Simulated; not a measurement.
# CH2O2 (SMILES O=CO): r2SCAN0/STO-3G

Aim: the electronic atomisation energy of CH2O2 at r2SCAN0/STO-3G, from 4 runs. 

The results are computed with an electronic-structure code.

40 further runs of the same task are left out: 40 set aside as unsound or not needed.

**1. The structure to begin with**

CH2O2 has 5 atoms, charge 0, and is taken as a singlet. SMILES: `O=CO`. The coordinates come from a PBE0-D4/def2-TZVP relaxation. This is one conformer, not always the lowest.

Bond lengths: O1–C2 1.194 Å, C2–O3 1.335 Å, C2–H4 1.099 Å, O3–H5 0.969 Å. Angles: O1–C2–O3 125.1°, O1–C2–H4 125.1°, O3–C2–H4 109.8°, C2–O3–H5 107.3°.

**2. The energy at r2SCAN0/STO-3G**

run.yaml reads:

```yaml
crystal:
  periodic: [false, false, false]
  atoms:
    - {symbol: O, position_ang: [-0.387130, -0.425720, 1.205310]}
    - {symbol: C, position_ang: [-0.230880, -0.347230, 0.024010]}
    - {symbol: O, position_ang: [0.456980, 0.613310, -0.598030]}
    - {symbol: H, position_ang: [-0.631770, -1.055030, -0.715060]}
    - {symbol: H, position_ang: [0.792790, 1.214660, 0.083770]}
basis:
  gaussian:
    orbitals: STO-3G
hamiltonian:
  xc: {name: r2SCAN0}
accuracy: high
```

Run with:

```bash
$ dft run run.yaml --threads 1 --pin off --max-ram 3480MiB --events-out events.jsonl --progress --plain --runs-dir runs
```

What it wrote:

```text
Warning: RAYON_NUM_THREADS=1 ignored (pool sized by the plan → 1); use --threads N
Functional definition: r2SCAN0
  name "r2SCAN0"
  parameter a = 0.25
  parameter k0 = 0.174
  parameter k1 = 0.065
  parameter a1 = 4.9479
  exchange = (1 - a)*r2scan_x(k0 = k0, k1 = k1, a1 = a1) + a*exact_x
  correlation = r2scan_c
300 factors; integrals over basis functions are off by at most 3.1e-8 eV
mean field evaluation 1: about -5087.7191 eV, gradient 3.0e1 eV
mean field evaluation 2: about -5082.8904 eV, gradient 5.6e1 eV
mean field evaluation 4: about -5090.3384 eV, gradient 1.9e0 eV
mean field evaluation 8: about -5090.3377 eV, gradient 2.9e-2 eV
mean field evaluation 16: about -5090.3377 eV, gradient 3.2e-8 eV
mean field -5090.33769057 eV, -187.0664597736 hartree, gradient 3.1e-8 eV, S^2 0.000000; 0 other end points of the search recorded, 0 dependent functions left out
reference -5090.33769080 eV, -187.0664597822 hartree; 12, 12 occupied and 5, 5 virtual orbitals, 300 factors
Total energy: -5090.33769080 eV, -187.0664597822 hartree
```

Run time: 1.3 s. Hardware: 1 thread of AMD EPYC 9R14 (Zen 4), shared host; peak memory 0.14 GiB.

**3. The C atom at the same level**

molecule.yaml reads:

```yaml
crystal:
  periodic: [false, false, false]
  atoms:
    - symbol: C
      position_ang: [0.000000, 0.000000, 0.000000]
basis:
  gaussian:
    orbitals: STO-3G
magnetization:
  spin_polarized: true
  initial_magnetization: 2
accuracy: high
hamiltonian:
  xc: {name: r2SCAN0}
```

Run the same way, it converges to -37.33469 Eh (log not shown).

**4. The H atom**

run.yaml reads:

```yaml
crystal:
  periodic: [false, false, false]
  atoms:
    - {symbol: H, position_ang: [0.000000, 0.000000, 0.000000]}
basis:
  gaussian: {orbitals: STO-3G}
accuracy: high
hamiltonian: {xc: {name: r2SCAN0}}
magnetization: {spin_polarized: true, initial_magnetization: 1}
```

Run the same way, it converges to -0.46649 Eh (log not shown).

**5. The O atom, same level**

job.yaml reads:

```yaml
crystal:
  periodic: [false, false, false]
  atoms:
    - {symbol: O, position_ang: [0.000000, 0.000000, 0.000000]}
basis:
  gaussian:
    orbitals: STO-3G
magnetization:
  spin_polarized: true
  initial_magnetization: 2
hamiltonian:
  xc: {name: r2SCAN0}
accuracy: high
```

Run with:

```bash
$ dft run job.yaml --threads 1 --pin off --max-ram 3480MiB --events-out events.jsonl --progress --plain --runs-dir runs
```

What it wrote, shortened:

```text
Warning: RAYON_NUM_THREADS=1 ignored (pool sized by the plan → 1); use --threads N
[... 8 set-up lines as earlier in the session ...]
15 factors; integrals over basis functions are off by at most 1.1e-9 eV
mean field evaluation 1: about -2014.2704 eV, gradient 1.6e-10 eV
mean field evaluation 2: about -2014.2680 eV, gradient 1.5e-10 eV
mean field -2014.26800831 eV, -74.0229839857 hartree, gradient 0.0e0 eV, S^2 2.000000; 0 other end points of the search recorded, 0 dependent functions left out
reference -2014.26800839 eV, -74.0229839884 hartree; 5, 3 occupied and 0, 2 virtual orbitals, 15 factors
Total energy: -2014.26800839 eV, -74.0229839884 hartree
```

Wall time 0.36 s (1 thread of AMD EPYC 9R14 (Zen 4), shared host); peak memory 0.11 GiB.

**6. Outcome**

At r2SCAN0/STO-3G:

| quantity | value |
| --- | --- |
| molecule: total energy | -187.06646 Eh |
| C atom: total energy | -37.33469 Eh |
| C atom: ⟨S²⟩ | 2.000 |
| H atom: total energy | -0.46649 Eh |
| H atom: ⟨S²⟩ | 0.750 |
| O atom: total energy | -74.02298 Eh |
| O atom: ⟨S²⟩ | 2.000 |
| electronic atomisation energy | 20.485 eV |

**Reading.** Taking the molecule apart into free atoms costs 20.49 eV (1977 kJ/mol), before zero-point energy and without spin-orbit coupling. In a minimal basis such a difference can be off by several eV, whatever the method.
